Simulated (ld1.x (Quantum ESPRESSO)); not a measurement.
# A PAW potential for Ga, from input to tests

Task: generate the file, and judge it by its errors in other configurations, its logarithmic derivatives, its ghosts and its cutoff.

Method: ld1.x (Quantum ESPRESSO) 7.5, PBE, scalar-relativistic.

## (1) Settings

Typed settings, in words:

```
element                 : gallium (Ga, Z = 31)
type                    : PAW
frozen core             : [Ne]
valence charge          : 21
reference configuration : 3s2 3p6 3d10 4s1.5 4p1.5
partial waves           : 3s (bound): rcut 0.90, rcutus 1.00 bohr; 4s (bound): rcut 0.90, rcutus 1.00 bohr; 3p (bound): rcut 0.95, rcutus 1.00 bohr; 4p (bound): rcut 0.95, rcutus 1.00 bohr; 3d (bound): rcut 1.20, rcutus 1.30 bohr; 3d channel at -1.15 Ry: rcut 1.20, rcutus 1.30 bohr
local potential         : all-electron potential smoothed inside 1.00 bohr (lloc = -1)
core correction         : Bessel-smoothed model core inside 0.95 bohr
augmentation charge     : BESSEL, radius 0.95 bohr
```

The nodes and maxima of the atom's own shells, from an earlier all-electron run, set the scale for the radii.

All-electron outer shells of the reference configuration (PBE, scalar-relativistic, ld1.x):

```json
{"shell": "2s", "level (eV)": "-1263.28", "outermost node (bohr)": "0.07", "outermost maximum (bohr)": "0.18"}
{"shell": "2p", "level (eV)": "-1099.80", "outermost node (bohr)": "–", "outermost maximum (bohr)": "0.15"}
{"shell": "3s", "level (eV)": "-149.12", "outermost node (bohr)": "0.27", "outermost maximum (bohr)": "0.56"}
{"shell": "3p", "level (eV)": "-99.85", "outermost node (bohr)": "0.24", "outermost maximum (bohr)": "0.56"}
{"shell": "3d", "level (eV)": "-20.12", "outermost node (bohr)": "–", "outermost maximum (bohr)": "0.53"}
{"shell": "4s", "level (eV)": "-9.52", "outermost node (bohr)": "0.81", "outermost maximum (bohr)": "1.87"}
{"shell": "4p", "level (eV)": "-2.98", "outermost node (bohr)": "0.87", "outermost maximum (bohr)": "2.50"}
```

## (2) Generating the potential

Contents of Ga.in:

```
 &input
   title='Ga', zed=31., rel=1, dft='PBE', iswitch=3,
   config='[Ar] 3d10 4s1.5 4p1.5',
   nld=3, rlderiv=1.40, eminld=-13.0, emaxld=5.0, deld=0.04
 /
 &inputp
   pseudotype=3, lpaw=.true., tm=.true., lloc=-1, rcloc=1.00,
   nlcc=.true., new_core_ps=.true., rcore=0.95,
   which_augfun='BESSEL', rmatch_augfun=0.95,
   file_pseudopw='Ga.UPF', file_wfcaegen='ae.wfc', file_wfcncgen='nc.wfc', file_beta='beta', file_chi='chi', file_wfcusgen='us.wfc'
 /
6
3S  1  0   2.00   0.00  0.90  1.00  0.0
4S  2  0   1.50   0.00  0.90  1.00  0.0
3P  2  1   6.00   0.00  0.95  1.00  0.0
4P  3  1   1.50   0.00  0.95  1.00  0.0
3D  3  2  10.00   0.00  1.20  1.30  0.0
3D  3  2   0.00  -1.15  1.20  1.30  0.0
 &test
   configts(1)='3s2 3p6 3d10 4s1.5 4p1.5'
 /
```

Launch:

```console
$ ld1.x < Ga.in > Ga.out
```

Output in Ga.out (without the banner and most projector matrices):

```text
     Program LD1 v.7.5
     --------------------------- All-electron run ----------------------------

     Ga
     scalar relativistic calculation

     atomic number is 31.00
     dft =PBE   lsd =0 sic =0 latt =0  beta=0.20 tr2=1.0E-14
     Exchange-correlation= PBE
                           (   1   4   3   4   0   0   0)
     mesh =1205 r(mesh) = 101.09016 a.u. xmin = -7.00 dx = 0.01250
     1 Ry =  13.60569312 eV, c = 137.03599908

     n l     nl                  e(Ry)          e(Ha)          e(eV)
     1 0     1S 1( 2.00)      -751.9623      -375.9811    -10230.9678
     2 0     2S 1( 2.00)       -92.8495       -46.4248     -1263.2818
     2 1     2P 1( 6.00)       -80.8335       -40.4167     -1099.7953
     3 0     3S 1( 2.00)       -10.9603        -5.4801      -149.1218
     3 1     3P 1( 6.00)        -7.3392        -3.6696       -99.8548
     3 2     3D 1(10.00)        -1.4790        -0.7395       -20.1234
     4 0     4S 1( 1.50)        -0.6997        -0.3499        -9.5201
     4 1     4P 1( 1.50)        -0.2189        -0.1095        -2.9788

     final scf error:  7.3E-15 reached in  29 iterations

     Etot =   -3887.641863 Ry,   -1943.820931 Ha,  -52894.062155 eV

     Ekin =    3953.732871 Ry,    1976.866436 Ha,   53793.276136 eV
     Encl =   -9366.674892 Ry,   -4683.337446 Ha, -127440.104162 eV
     Eh   =    1676.175873 Ry,     838.087936 Ha,   22805.534542 eV
     Exc  =    -150.875714 Ry,     -75.437857 Ha,   -2052.768670 eV

     normalization and overlap integrals

     s(1S/1S) =  1.000000  <r> =   0.0486  <r2> =    0.0032  r(max) =   0.0319
     s(2S/2S) =  1.000000  <r> =   0.2178  <r2> =    0.0560  r(max) =   0.1833
     s(2P/2P) =  1.000000  <r> =   0.1907  <r2> =    0.0446  r(max) =   0.1464
     s(3S/3S) =  1.000000  <r> =   0.6518  <r2> =    0.4906  r(max) =   0.5647
     s(3P/3P) =  1.000000  <r> =   0.6791  <r2> =    0.5441  r(max) =   0.5647
     s(3D/3D) =  1.000000  <r> =   0.8085  <r2> =    0.8566  r(max) =   0.5305
     s(4S/4S) =  1.000000  <r> =   2.3164  <r2> =    6.2373  r(max) =   1.8748
     s(4P/4P) =  1.000000  <r> =   3.3081  <r2> =   13.1771  r(max) =   2.4993

     ------------------------ End of All-electron run ------------------------

     --------------------- Generating PAW atomic setup --------------------

      Generating local potential from pseudized AE potential:
      Matching radius rcloc =   1.0000

      Local pseudo, rcloc= 0.991 Estimated cut-off energy=    25.17 Ry

      Computing core charge for nlcc:

       r > 0.95 : true rho core
      Core charge pseudized with two Bessel functions
      Integrated core pseudo-charge :   0.01
      Wfc-us  3S rcutus= 0.991  Estimated cut-off energy=    53.99 Ry
      Wfc-us  4S rcutus= 0.991  Estimated cut-off energy=   107.41 Ry
      Wfc-us  3P rcutus= 0.991  Estimated cut-off energy=    84.19 Ry
      Wfc-us  4P rcutus= 0.991  Estimated cut-off energy=   149.25 Ry
      Wfc-us  3D rcutus= 1.305  Estimated cut-off energy=    69.05 Ry
      Wfc-us  3D rcutus= 1.305  Estimated cut-off energy=    72.85 Ry

     Required augmentation: BESSEL   radius:    0.950000
     Suggested rho cutoff for augmentation: 108.96 Ry

     Estimated PAW energy = -617.899669 Ryd

     The PAW screened D coefficients
    10.78827     4.10137     0.00000     0.00000     0.00000     0.00000
     4.10137     1.30464     0.00000     0.00000     0.00000     0.00000
     0.00000     0.00000    -2.75971    -0.21810     0.00000     0.00000
     0.00000     0.00000    -0.21810    -0.10939     0.00000     0.00000
     0.00000     0.00000     0.00000     0.00000    -2.36128    -1.24776
     0.00000     0.00000     0.00000     0.00000    -1.24776    -0.65743

     The PAW descreened D coefficients (US)
     3.73554     0.94921     0.00000     0.00000     0.00000     0.00000
     0.94921     0.03657     0.00000     0.00000     0.00000     0.00000
     0.00000     0.00000     0.01848    -0.52159     0.00000     0.00000
     0.00000     0.00000    -0.52159    -0.33895     0.00000     0.00000
     0.00000     0.00000     0.00000     0.00000    10.69627     5.96813
     0.00000     0.00000     0.00000     0.00000     5.96813     3.33027

     ------------------- End of pseudopotential generation -------------------

     [... the all-electron block is printed once more ...]


     Computing logarithmic derivative in   1.39764
     Computing logarithmic derivative in   1.39764
     Computing the partial wave expansion
     R is outside the sphere for l=    0 j= 0.00
     R is outside the sphere for l=    0 j= 0.00
     R is outside the sphere for l=    1 j= 0.00
     R is outside the sphere for l=    1 j= 0.00
     R is outside the sphere for l=    2 j= 0.00
     R is outside the sphere for l=    2 j= 0.00

     ---------------------- Testing the pseudopotential ----------------------

     Ga
     scalar relativistic calculation

     atomic number is 31.00   valence charge is 21.00
     dft = SLA  PW   PBX  PBC   lsd =0 sic =0 latt =0  beta=0.20 tr2=1.0E-14
     mesh =1205 r(mesh) = 101.09016 xmin = -7.00 dx = 0.01250

     n l     nl             e AE (Ry)        e PS (Ry)    De AE-PS (Ry)
     1 0     3S   1( 2.00)      -10.96025      -10.96015       -0.00010
     2 1     3P   1( 6.00)       -7.33919       -7.33911       -0.00008
     3 2     3D   1(10.00)       -1.47904       -1.47897       -0.00007
     2 0     4S   1( 1.50)       -0.69971       -0.69970       -0.00002
     3 1     4P   1( 1.50)       -0.21894       -0.21893       -0.00001

     eps = 2.7E-15  iter =  7

     Etot =   -3887.641863 Ry,   -1943.820931 Ha,  -52894.062155 eV
     Etotps =  -617.899680 Ry,    -308.949840 Ha,   -8406.953428 eV

     Ekin =     571.754518 Ry,     285.877259 Ha,    7779.116508 eV
     Encl =   -1488.918062 Ry,    -744.459031 Ha,  -20257.762233 eV
     Ehrt =     450.139961 Ry,     225.069981 Ha,    6124.466174 eV
     Ecxc =    -150.876097 Ry,     -75.438049 Ha,   -2052.773877 eV
     (Ecc =      -0.003728 Ry,      -0.001864 Ha,      -0.050716 eV)

     ---------------------- End of pseudopotential test ----------------------
```

Run time: 3.1 s. Hardware: 1 thread of Neoverse-V1, shared host. (Generation and the later configuration tests together.)

All-electron and pseudo partial waves u(r) = r·R(r), from the program's wave files:

| r (bohr) | 4p AE | 4p PS | 3s AE | 3s PS |
| --- | --- | --- | --- | --- |
| 0.065 | 0.0952 | -0.0145 | -0.0322 | 0.3387 |
| 0.130 | 0.1235 | -0.0548 | -0.7081 | 0.6591 |
| 0.195 | 0.0576 | -0.1122 | -0.5867 | 0.9443 |
| 0.260 | -0.0392 | -0.1746 | -0.0581 | 1.1807 |
| 0.325 | -0.1251 | -0.2292 | 0.5120 | 1.3585 |
| 0.390 | -0.1833 | -0.2658 | 0.9562 | 1.4731 |
| 0.455 | -0.2112 | -0.2785 | 1.2342 | 1.5246 |
| 0.520 | -0.2125 | -0.2665 | 1.3636 | 1.5178 |
| 0.585 | -0.1935 | -0.2335 | 1.3815 | 1.4615 |
| 0.650 | -0.1600 | -0.1860 | 1.3252 | 1.3669 |
| 0.715 | -0.1172 | -0.1311 | 1.2249 | 1.2468 |
| 0.780 | -0.0689 | -0.0744 | 1.1028 | 1.1135 |
| 0.845 | -0.0179 | -0.0193 | 0.9737 | 0.9779 |
| 0.910 | 0.0337 | 0.0336 | 0.8472 | 0.8481 |
| 0.975 | 0.0844 | 0.0844 | 0.7288 | 0.7288 |
| 1.040 | 0.1334 | 0.1334 | 0.6213 | 0.6213 |
| 1.105 | 0.1800 | 0.1800 | 0.5258 | 0.5258 |
| 1.170 | 0.2238 | 0.2238 | 0.4424 | 0.4424 |
| 1.235 | 0.2646 | 0.2646 | 0.3704 | 0.3704 |
| 1.300 | 0.3024 | 0.3024 | 0.3088 | 0.3088 |
| 1.365 | 0.3372 | 0.3372 | 0.2566 | 0.2566 |
| 1.430 | 0.3689 | 0.3689 | 0.2126 | 0.2126 |
| 1.495 | 0.3978 | 0.3978 | 0.1757 | 0.1757 |
| 1.560 | 0.4239 | 0.4239 | 0.1449 | 0.1449 |
| 1.625 | 0.4473 | 0.4473 | 0.1193 | 0.1193 |
| 1.690 | 0.4683 | 0.4683 | 0.0980 | 0.0980 |

(Part 1 of 2 ends here.)
